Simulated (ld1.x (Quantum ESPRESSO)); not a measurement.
**Nd: related potentials compared**

One potential is built and tested. Then a few of its settings are changed, to learn what that costs or gains.

Method: ld1.x (Quantum ESPRESSO) 7.5, PBE, scalar-relativistic.

6 further runs of the same task are left out: 6 that didn't finish.

## (1) The atom and the settings

The settings as typed:

* element: neodymium (Nd, Z = 60)
* type: ultrasoft
* frozen core: [Kr] 4d10
* valence charge: 14
* reference configuration: 4f4 5s2 5p6 5d0 6s1.5 6p0 (charge +0.5)
* partial waves: 5s (bound): rcut 2.15, rcutus 2.45 bohr; 6s (bound): rcut 2.15, rcutus 2.45 bohr; 5p (bound): rc 1.80 bohr; 6p (bound, empty): rc 1.80 bohr; 5d (bound, empty): rcut 2.30, rcutus 2.65 bohr; 5d channel at 2.05 Ry: rcut 2.30, rcutus 2.65 bohr; 4f (bound): rcut 1.00, rcutus 1.15 bohr; 4f channel at 4.85 Ry: rcut 1.00, rcutus 1.15 bohr
* local potential: all-electron potential smoothed inside 1.85 bohr (lloc = -1)
* core correction: Bessel-smoothed model core inside 0.75 bohr
* augmentation charge: PSQ, radius 0.90 bohr

The nodes and maxima of the atom's own shells, from an earlier all-electron run, set the scale for the radii.

All-electron outer shells of the reference configuration (PBE, scalar-relativistic, ld1.x):

```
shell  level (eV)  outermost node (bohr)  outermost maximum (bohr)
   4p     -228.76                   0.32                      0.59
   4d     -119.47                   0.29                      0.62
   5s      -43.30                   0.72                      1.32
   5p      -24.93                   0.77                      1.50
   6s       -5.78                   1.77                      3.69
   4f       -4.56                      –                      0.67
   5d       -4.49                   0.88                      2.21
   6p       -3.16                   2.12                      4.74
```

## (2) The first potential

Contents of Nd.in:

```
 &input
   title='Nd', zed=60., rel=1, dft='PBE', iswitch=3,
   config='[Xe] 4f4 5d0 6s1.5 6p0',
   nld=4, rlderiv=2.90, eminld=-5.0, emaxld=5.0, deld=0.02
 /
 &inputp
   pseudotype=3, tm=.true., lloc=-1, rcloc=1.85,
   nlcc=.true., new_core_ps=.true., rcore=0.75,
   which_augfun='PSQ', rmatch_augfun=0.90,
   file_pseudopw='Nd.UPF', file_wfcaegen='ae.wfc', file_wfcncgen='nc.wfc', file_beta='beta', file_chi='chi', file_wfcusgen='us.wfc'
 /
8
5S  1  0   2.00   0.00  2.15  2.45  0.0
6S  2  0   1.50   0.00  2.15  2.45  0.0
5P  2  1   6.00   0.00  1.80  1.80  0.0
6P  3  1   0.00   0.00  1.80  1.80  0.0
5D  3  2   0.00   0.00  2.30  2.65  0.0
5D  3  2   0.00   2.05  2.30  2.65  0.0
4F  4  3   4.00   0.00  1.00  1.15  0.0
4F  4  3   0.00   4.85  1.00  1.15  0.0
 &test
   configts(1)='4f4 5s2 5p6 5d0 6s1.5 6p0'
 /
```

Command:

```sh
$ ld1.x < Nd.in > Nd.out
```

The output, Nd.out (without the banner and most projector matrices):

```text
     Program LD1 v.7.5
     --------------------------- All-electron run ----------------------------

     Nd
     scalar relativistic calculation

     atomic number is 60.00
     dft =PBE   lsd =0 sic =0 latt =0  beta=0.20 tr2=1.0E-14
     Exchange-correlation= PBE
                           (   1   4   3   4   0   0   0)
     mesh =1257 r(mesh) = 100.04854 a.u. xmin = -7.00 dx = 0.01250
     1 Ry =  13.60569312 eV, c = 137.03599908

     n l     nl                  e(Ry)          e(Ha)          e(eV)
     1 0     1S 1( 2.00)     -3190.3260     -1595.1630    -43406.5959
     2 0     2S 1( 2.00)      -516.1844      -258.0922     -7023.0461
     2 1     2P 1( 6.00)      -461.4360      -230.7180     -6278.1563
     3 0     3S 1( 2.00)      -112.1483       -56.0741     -1525.8552
     3 1     3P 1( 6.00)       -94.8848       -47.4424     -1290.9740
     4 0     4S 1( 2.00)       -22.4666       -11.2333      -305.6743
     4 1     4P 1( 6.00)       -16.8138        -8.4069      -228.7639
     3 2     3D 1(10.00)       -70.9462       -35.4731      -965.2716
     5 0     5S 1( 2.00)        -3.1827        -1.5913       -43.3026
     5 1     5P 1( 6.00)        -1.8320        -0.9160       -24.9260
     4 2     4D 1(10.00)        -8.7811        -4.3905      -119.4728
     4 3     4F 1( 4.00)        -0.3349        -0.1674        -4.5563
     5 2     5D 1( 0.00)        -0.3303        -0.1652        -4.4945
     6 0     6S 1( 1.50)        -0.4245        -0.2123        -5.7761
     6 1     6P 1( 0.00)        -0.2320        -0.1160        -3.1561

     final scf error:  8.8E-15 reached in  29 iterations

     Etot =  -19247.806210 Ry,   -9623.903105 Ha, -261879.744587 eV

     Ekin =   20486.957562 Ry,   10243.478781 Ha,  278739.257608 eV
     Encl =  -46736.876146 Ry,  -23368.438073 Ha, -635887.594369 eV
     Eh   =    7446.241637 Ry,    3723.120819 Ha,  101311.278638 eV
     Exc  =    -444.129263 Ry,    -222.064632 Ha,   -6042.686464 eV

     normalization and overlap integrals

     s(1S/1S) =  1.000000  <r> =   0.0236  <r2> =    0.0008  r(max) =   0.0151
     s(2S/2S) =  1.000000  <r> =   0.1010  <r2> =    0.0120  r(max) =   0.0857
     s(2P/2P) =  1.000000  <r> =   0.0888  <r2> =    0.0096  r(max) =   0.0693
     s(3S/3S) =  1.000000  <r> =   0.2663  <r2> =    0.0810  r(max) =   0.2449
     s(3P/3P) =  1.000000  <r> =   0.2645  <r2> =    0.0811  r(max) =   0.2389
     s(4S/4S) =  1.000000  <r> =   0.6073  <r2> =    0.4161  r(max) =   0.5659
     s(4P/4P) =  1.000000  <r> =   0.6431  <r2> =    0.4703  r(max) =   0.5875
     s(3D/3D) =  1.000000  <r> =   0.2417  <r2> =    0.0688  r(max) =   0.1956
     s(5S/5S) =  1.000000  <r> =   1.4729  <r2> =    2.4406  r(max) =   1.3240
     s(5P/5P) =  1.000000  <r> =   1.7272  <r2> =    3.3904  r(max) =   1.5003
     s(4D/4D) =  1.000000  <r> =   0.7071  <r2> =    0.5803  r(max) =   0.6176
     s(4F/4F) =  1.000000  <r> =   1.1178  <r2> =    1.7689  r(max) =   0.6657
     s(5D/5D) =  1.000000  <r> =   3.0575  <r2> =   11.3374  r(max) =   2.2104
     s(6S/6S) =  1.000000  <r> =   4.2101  <r2> =   19.9814  r(max) =   3.6901
     s(6P/6P) =  1.000000  <r> =   5.5011  <r2> =   34.2040  r(max) =   4.7382

     ------------------------ End of All-electron run ------------------------

     --------------------- Generating US pseudopotential ---------------------

      Generating local potential from pseudized AE potential:
      Matching radius rcloc =   1.8500

      Local pseudo, rcloc= 1.832 Estimated cut-off energy=     7.35 Ry

      Computing core charge for nlcc:

       r > 0.75 : true rho core
      Core charge pseudized with two Bessel functions
      Integrated core pseudo-charge :  26.29
      Wfc-us  5S rcutus= 2.474  Estimated cut-off energy=     9.13 Ry
      Wfc-us  6S rcutus= 2.474  Estimated cut-off energy=    18.51 Ry

      Wfc   5P  rcut= 1.787  Using Troullier-Martins method

      Wfc   6P  rcut= 1.787  Using Troullier-Martins method
      Wfc-us  5D rcutus= 2.666  Estimated cut-off energy=    15.87 Ry
      Wfc-us  5D rcutus= 2.666  Estimated cut-off energy=    28.80 Ry
      Wfc-us  4F rcutus= 1.140  Estimated cut-off energy=   120.21 Ry
      Wfc-us  4F rcutus= 1.140  Estimated cut-off energy=   198.99 Ry

     Q pseudized with Bessel functions
     Expected ecutrho=     697.6578 due to l1=  3   l2=  3

     ------------------- End of pseudopotential generation -------------------

     [... the all-electron block is printed once more ...]


     Computing logarithmic derivative in   2.89193

       Warning: n=3, l=1 expected 1 nodes, found 0
       Setting wfc to zero for this iteration
       (This warning will only be printed once per wavefunction)

     Computing logarithmic derivative in   2.89193
     Computing the partial wave expansion
     R is outside the sphere for l=    0 j= 0.00
     R is outside the sphere for l=    0 j= 0.00
     R is outside the sphere for l=    1 j= 0.00
     R is outside the sphere for l=    1 j= 0.00
     R is outside the sphere for l=    2 j= 0.00
     R is outside the sphere for l=    2 j= 0.00
     R is outside the sphere for l=    3 j= 0.00
     R is outside the sphere for l=    3 j= 0.00

     ---------------------- Testing the pseudopotential ----------------------

     Nd
     scalar relativistic calculation

     atomic number is 60.00   valence charge is 14.00
     dft =PBE   lsd =0 sic =0 latt =0  beta=0.20 tr2=1.0E-14
     mesh =1257 r(mesh) = 100.04854 xmin = -7.00 dx = 0.01250

     n l     nl             e AE (Ry)        e PS (Ry)    De AE-PS (Ry)
     4 3     4F   1( 4.00)       -0.33488       -0.33486       -0.00002
     1 0     5S   1( 2.00)       -3.18268       -3.18266       -0.00002
     2 1     5P   1( 6.00)       -1.83202       -1.83202       -0.00001
     3 2     5D   1( 0.00)       -0.33034       -0.33033       -0.00001
     2 0     6S   1( 1.50)       -0.42454       -0.42453       -0.00001
     3 1     6P   1( 0.00)       -0.23197       -0.06959       -0.16238  !

     eps = 5.8E-16  iter =  6

     Etot =  -19247.806210 Ry,   -9623.903105 Ha, -261879.744587 eV
     Etotps =  -203.474676 Ry,    -101.737338 Ha,   -2768.414006 eV

     Ekin =      59.568686 Ry,      29.784343 Ha,     810.473257 eV
     Encl =    -251.634791 Ry,    -125.817395 Ha,   -3423.665745 eV
     Ehrt =      97.709738 Ry,      48.854869 Ha,    1329.408711 eV
     Ecxc =    -110.136901 Ry,     -55.068451 Ha,   -1498.488881 eV
     (Ecc =     -89.031732 Ry,     -44.515866 Ha,   -1211.338426 eV)
     Epseu=       1.018592 Ry,       0.509296 Ha,      13.858652 eV

     ---------------------- End of pseudopotential test ----------------------
```

Run time: 2.7 s. Hardware: 1 thread, shared host. This counts the later configuration tests of the new file too.

All-electron and pseudo partial waves u(r) = r·R(r), from the program's wave files:

| r (bohr) | 4f AE | 4f PS | 6s AE | 6s PS |
| --- | --- | --- | --- | --- |
| 0.132 | 0.1028 | 0.0034 | 0.0393 | 0.1566 |
| 0.265 | 0.4446 | 0.0479 | 0.0536 | 0.3023 |
| 0.398 | 0.7495 | 0.1924 | -0.1298 | 0.4250 |
| 0.530 | 0.9115 | 0.4337 | -0.1495 | 0.5158 |
| 0.663 | 0.9545 | 0.6871 | -0.0396 | 0.5707 |
| 0.795 | 0.9270 | 0.8400 | 0.0961 | 0.5874 |
| 0.928 | 0.8660 | 0.8572 | 0.2008 | 0.5679 |
| 1.060 | 0.7937 | 0.7941 | 0.2552 | 0.5171 |
| 1.193 | 0.7197 | 0.7197 | 0.2628 | 0.4412 |
| 1.325 | 0.6497 | 0.6497 | 0.2333 | 0.3492 |
| 1.458 | 0.5845 | 0.5845 | 0.1777 | 0.2477 |
| 1.590 | 0.5256 | 0.5256 | 0.1068 | 0.1450 |
| 1.723 | 0.4720 | 0.4720 | 0.0277 | 0.0452 |
| 1.855 | 0.4243 | 0.4243 | -0.0526 | -0.0467 |
| 1.988 | 0.3815 | 0.3815 | -0.1312 | -0.1305 |
| 2.120 | 0.3437 | 0.3437 | -0.2041 | -0.2048 |
| 2.252 | 0.3101 | 0.3101 | -0.2703 | -0.2708 |
| 2.385 | 0.2801 | 0.2801 | -0.3297 | -0.3297 |
| 2.518 | 0.2535 | 0.2535 | -0.3812 | -0.3812 |
| 2.650 | 0.2301 | 0.2301 | -0.4248 | -0.4248 |
| 2.782 | 0.2092 | 0.2092 | -0.4613 | -0.4613 |
| 2.915 | 0.1905 | 0.1905 | -0.4912 | -0.4912 |
| 3.048 | 0.1738 | 0.1738 | -0.5149 | -0.5149 |
| 3.180 | 0.1590 | 0.1590 | -0.5327 | -0.5327 |
| 3.312 | 0.1458 | 0.1458 | -0.5455 | -0.5455 |
| 3.445 | 0.1338 | 0.1338 | -0.5539 | -0.5539 |

## (3) Transferability test

Contents of Nd.test.in:

```
 &input
   title='Nd', zed=60., rel=1, dft='PBE', iswitch=2,
   config='[Xe] 4f4 5d0 6s1.5 6p0'
 /
 &test
   file_pseudo='Nd.UPF', nconf=8,
   configts(1)='4f4 5s2 5p6 5d0 6s1.5 6p0',
   configts(2)='4f4 5s2 5p6 5d0 6s2 6p0',
   configts(3)='4f4 5s2 5p6 5d0 6s1 6p0',
   configts(4)='4f4 5s2 5p6 5d0 6s0 6p0',
   configts(5)='4f2 5s2 5p6 5d0 6s0 6p0',
   configts(6)='4f4 5s1 5p6 5d0 6s2 6p0',
   configts(7)='4f4 5s2 5p6 5d0.5 6s1.5 6p0',
   configts(8)='4f3 5s2 5p6 5d0 6s2 6p0'
 /
```

Command:

```sh
$ ld1.x < Nd.test.in > Nd.test.out
```

Nd.test.out, the pseudopotential blocks, each with the warnings that came before it:

```text
     Warning: n=3, l=1 expected 1 nodes, found 0
     ---------------------- Testing the pseudopotential ----------------------

     Nd
     scalar relativistic calculation

     atomic number is 60.00   valence charge is 14.00
     dft =PBE   lsd =0 sic =0 latt =0  beta=0.20 tr2=1.0E-14
     mesh =1257 r(mesh) = 100.04854 xmin = -7.00 dx = 0.01250

     n l     nl             e AE (Ry)        e PS (Ry)    De AE-PS (Ry)
     4 3     4F   1( 4.00)       -0.33488       -0.33486       -0.00002
     1 0     5S   1( 2.00)       -3.18268       -3.18266       -0.00002
     2 1     5P   1( 6.00)       -1.83202       -1.83202       -0.00001
     3 2     5D   1( 0.00)       -0.33034       -0.33033       -0.00001
     2 0     6S   1( 1.50)       -0.42454       -0.42453       -0.00001
     3 1     6P   1( 0.00)       -0.23197       -0.06959       -0.16238  !

     eps = 9.7E-15  iter =  6

     Etot =  -19247.806210 Ry,   -9623.903105 Ha, -261879.744587 eV
     Etotps =  -203.474679 Ry,    -101.737340 Ha,   -2768.414041 eV

     Ekin =      59.568683 Ry,      29.784342 Ha,     810.473222 eV
     Encl =    -251.634792 Ry,    -125.817396 Ha,   -3423.665755 eV
     Ehrt =      97.709739 Ry,      48.854869 Ha,    1329.408719 eV
     Ecxc =    -110.136901 Ry,     -55.068451 Ha,   -1498.488881 eV
     (Ecc =     -89.031732 Ry,     -44.515866 Ha,   -1211.338426 eV)
     Epseu=       1.018592 Ry,       0.509296 Ha,      13.858654 eV

     ---------------------- End of pseudopotential test ----------------------

     ---------------------- Testing the pseudopotential ----------------------

     Nd
     [...]
     n l     nl             e AE (Ry)        e PS (Ry)    De AE-PS (Ry)
     4 3     4F   1( 4.00)       -0.12871       -0.12892        0.00021
     1 0     5S   1( 2.00)       -2.97396       -2.97388       -0.00009
     2 1     5P   1( 6.00)       -1.62347       -1.62353        0.00006
     3 2     5D   1( 0.00)       -0.14092       -0.14069       -0.00023
     2 0     6S   1( 2.00)       -0.25737       -0.25738        0.00001
     3 1     6P   1( 0.00)       -0.09054       -0.09054        0.00000

     eps = 9.1E-15  iter = 11

     Etot =  -19247.976098 Ry,   -9623.988049 Ha, -261882.056035 eV
     Etotps =  -203.644650 Ry,    -101.822325 Ha,   -2770.726607 eV
     dEtot_ae =      -0.169888 Ry
     dEtot_ps =      -0.169970 Ry,   Delta E=       0.000082 Ry

     [...]
     ---------------------- End of pseudopotential test ----------------------

     ---------------------- Testing the pseudopotential ----------------------

     Nd
     [...]
     n l     nl             e AE (Ry)        e PS (Ry)    De AE-PS (Ry)
     4 3     4F   1( 4.00)       -0.56207       -0.56186       -0.00021
     1 0     5S   1( 2.00)       -3.41257       -3.41274        0.00017
     2 1     5P   1( 6.00)       -2.06109       -2.06104       -0.00006
     3 2     5D   1( 0.00)       -0.53759       -0.53806        0.00047
     2 0     6S   1( 1.00)       -0.60255       -0.60257        0.00002
     3 1     6P   1( 0.00)       -0.38499       -0.38498       -0.00001

     eps = 5.4E-15  iter = 13

     Etot =  -19247.549946 Ry,   -9623.774973 Ha, -261876.257938 eV
     Etotps =  -203.218322 Ry,    -101.609161 Ha,   -2764.926122 eV
     dEtot_ae =       0.256264 Ry
     dEtot_ps =       0.256357 Ry,   Delta E=      -0.000093 Ry

     [...]
     ---------------------- End of pseudopotential test ----------------------

     ---------------------- Testing the pseudopotential ----------------------

     Nd
     [...]
     n l     nl             e AE (Ry)        e PS (Ry)    De AE-PS (Ry)
     4 3     4F   1( 4.00)       -1.07123       -1.07070       -0.00053
     1 0     5S   1( 2.00)       -3.92700       -3.92791        0.00090
     2 1     5P   1( 6.00)       -2.57111       -2.57089       -0.00022
     3 2     5D   1( 0.00)       -0.99726       -0.99973        0.00247
     2 0     6S   1( 0.00)       -0.98448       -0.98470        0.00022
     3 1     6P   1( 0.00)       -0.70745       -0.70750        0.00005

     eps = 7.6E-15  iter = 11

     Etot =  -19246.757139 Ry,   -9623.378569 Ha, -261865.471244 eV
     Etotps =  -202.425160 Ry,    -101.212580 Ha,   -2754.134613 eV
     dEtot_ae =       1.049071 Ry
     dEtot_ps =       1.049519 Ry,   Delta E=      -0.000447 Ry

     [...]
     ---------------------- End of pseudopotential test ----------------------

     Warning: n=1, l=0 expected 0 nodes, found 1
     Warning: n=4, l=3 expected 0 nodes, found 1
     ---------------------- Testing the pseudopotential ----------------------

     Nd
     [...]
     n l     nl             e AE (Ry)        e PS (Ry)    De AE-PS (Ry)
     4 3     4F   1( 2.00)       -3.65761       -3.67143        0.01382  !
     1 0     5S   1( 2.00)       -6.10296       -6.11767        0.01470  !
     2 1     5P   1( 6.00)       -4.59840       -4.58357       -0.01484  !
     3 2     5D   1( 0.00)       -2.66043       -2.65687       -0.00356
     2 0     6S   1( 0.00)       -2.22869       -2.27316        0.04447  !
     3 1     6P   1( 0.00)       -1.79880       -1.80445        0.00564  !

     eps = 3.6E-15  iter = 13

     Etot =  -19242.158684 Ry,   -9621.079342 Ha, -261802.906073 eV
     Etotps =  -197.809344 Ry,     -98.904672 Ha,   -2691.333228 eV
     dEtot_ae =       5.647527 Ry
     dEtot_ps =       5.665335 Ry,   Delta E=      -0.017809 Ry

     [...]
     ---------------------- End of pseudopotential test ----------------------

     ---------------------- Testing the pseudopotential ----------------------

     Nd
     [...]
     n l     nl             e AE (Ry)        e PS (Ry)    De AE-PS (Ry)
     4 3     4F   1( 4.00)       -0.95437       -0.95357       -0.00081
     1 0     5S   1( 1.00)       -3.77188       -3.77506        0.00318
     2 1     5P   1( 6.00)       -2.38039       -2.37920       -0.00119
     3 2     5D   1( 0.00)       -0.73592       -0.74561        0.00969  !
     2 0     6S   1( 2.00)       -0.71148       -0.71194        0.00046
     3 1     6P   1( 0.00)       -0.45616       -0.45597       -0.00020

     eps = 4.1E-15  iter = 13

     Etot =  -19244.616987 Ry,   -9622.308493 Ha, -261836.352992 eV
     Etotps =  -200.282191 Ry,    -100.141095 Ha,   -2724.978023 eV
     dEtot_ae =       3.189223 Ry
     dEtot_ps =       3.192488 Ry,   Delta E=      -0.003265 Ry

     [...]
     ---------------------- End of pseudopotential test ----------------------

     ---------------------- Testing the pseudopotential ----------------------

     Nd
     [...]
     n l     nl             e AE (Ry)        e PS (Ry)    De AE-PS (Ry)
     4 3     4F   1( 4.00)       -0.08461       -0.08818        0.00357
     1 0     5S   1( 2.00)       -2.92586       -2.92494       -0.00092
     2 1     5P   1( 6.00)       -1.57855       -1.58104        0.00249
     3 2     5D   1( 0.50)       -0.11447       -0.11165       -0.00282
     2 0     6S   1( 1.50)       -0.24048       -0.24094        0.00046
     3 1     6P   1( 0.00)       -0.08205       -0.08205        0.00000

     eps = 3.8E-15  iter = 14

     Etot =  -19247.915433 Ry,   -9623.957716 Ha, -261881.230634 eV
     Etotps =  -203.582950 Ry,    -101.791475 Ha,   -2769.887141 eV
     dEtot_ae =      -0.109222 Ry
     dEtot_ps =      -0.108271 Ry,   Delta E=      -0.000952 Ry

     [...]
     ---------------------- End of pseudopotential test ----------------------

     ---------------------- Testing the pseudopotential ----------------------

     Nd
     [...]
     n l     nl             e AE (Ry)        e PS (Ry)    De AE-PS (Ry)
     4 3     4F   1( 3.00)       -1.12236       -1.12837        0.00601  !
     1 0     5S   1( 2.00)       -3.82444       -3.82315       -0.00129
     2 1     5P   1( 6.00)       -2.41222       -2.40801       -0.00420
     3 2     5D   1( 0.00)       -0.73900       -0.73012       -0.00887  !
     2 0     6S   1( 2.00)       -0.71219       -0.71247        0.00028
     3 1     6P   1( 0.00)       -0.45753       -0.45750       -0.00003

     eps = 1.6E-15  iter = 15

     Etot =  -19247.374456 Ry,   -9623.687228 Ha, -261873.870276 eV
     Etotps =  -203.041829 Ry,    -101.520914 Ha,   -2762.524814 eV
     dEtot_ae =       0.431754 Ry
     dEtot_ps =       0.432850 Ry,   Delta E=      -0.001096 Ry

     [...]
     ---------------------- End of pseudopotential test ----------------------
```

Excitation and ionisation energies from 4f4 5s2 5p6 5d0 6s1.5 6p0, with the error of the potential. A star marks tests that logged a warning.

```csv
valence configuration,charge,ΔE all-electron (eV),error AE − PS (meV)
4f4 5s2 5p6 5d0 6s2 6p0,0,-2.311,+1.1
4f4 5s2 5p6 5d0 6s1 6p0,+1,3.487,-1.3
4f4 5s2 5p6 5d0 6s0 6p0,+2,14.273,-6.1
4f2 5s2 5p6 5d0 6s0 6p0 *,+4,76.839,-242
4f4 5s1 5p6 5d0 6s2 6p0,+1,43.392,-44
4f4 5s2 5p6 5d0.5 6s1.5 6p0,0,-1.486,-13
4f3 5s2 5p6 5d0 6s2 6p0,+1,5.874,-15
```

## (4) Logarithmic derivatives

Taken from the files of the generation run. The phase is arctan(r·u′/u) with u = r·R, unwrapped, with energies in Ry. A pole is an energy at which the radial function vanishes at the test radius. The pseudo phase is shifted by a multiple of π to meet the all-electron one at the reference energy. Levels narrower than the energy grid can be missing from the poles. The last column is the largest difference on the grid between −1 and +1 Ry.

| channel | radius (bohr) | reference (Ry) | poles AE | poles PS | window around the reference with phases within 0.05 rad (Ry) | largest difference near zero (rad) |
| --- | --- | --- | --- | --- | --- | --- |
| s | 2.89 | -0.42 | -3.08, 3.03 | -3.08, 3.06, 3.51 | below 3.5 | 0.001 |
| p | 2.89 | -0.23 | -1.57, 4.37 | -1.57, 4.14 | the whole range | 0.013 |
| d | 2.89 | -0.33 | 0.66 | 0.66 | the whole range | 0.001 |
| f | 2.89 | -0.33 | -0.27, 3.47 | -0.27, 3.47 | the whole range | 0.001 |

Phases (rad) along the scan:

| E (Ry) | p AE | p PS | s AE | s PS |
| --- | --- | --- | --- | --- |
| -5.00 | 1.394 | 1.394 | 1.384 | 1.384 |
| -4.48 | 1.380 | 1.380 | 1.363 | 1.363 |
| -3.96 | 1.360 | 1.360 | 1.323 | 1.324 |
| -3.44 | 1.331 | 1.331 | 1.120 | 1.120 |
| -2.92 | 1.277 | 1.277 | -1.673 | -1.673 |
| -2.40 | 1.117 | 1.117 | -1.772 | -1.772 |
| -1.88 | -1.097 | -1.097 | -1.831 | -1.831 |
| -1.36 | -1.655 | -1.655 | -1.903 | -1.903 |
| -0.84 | -1.766 | -1.766 | -2.027 | -2.027 |
| -0.32 | -1.858 | -1.858 | -2.314 | -2.314 |
| 0.20 | -1.993 | -1.994 | -3.191 | -3.191 |
| 0.72 | -2.298 | -2.303 | -4.130 | -4.129 |
| 1.24 | -3.225 | -3.252 | -4.442 | -4.441 |
| 1.76 | -4.138 | -4.157 | -4.572 | -4.571 |
| 2.28 | -4.434 | -4.446 | -4.645 | -4.643 |
| 2.80 | -4.558 | -4.569 | -4.694 | -4.692 |
| 3.32 | -4.628 | -4.639 | -4.733 | -4.731 |
| 3.84 | -4.675 | -4.689 | -4.768 | -7.904 |
| 4.36 | -4.712 | -4.729 | -4.804 | -7.938 |
| 4.88 | -4.743 | -4.769 | -4.846 | -7.976 |

(Part 1 of 2 ends here.)
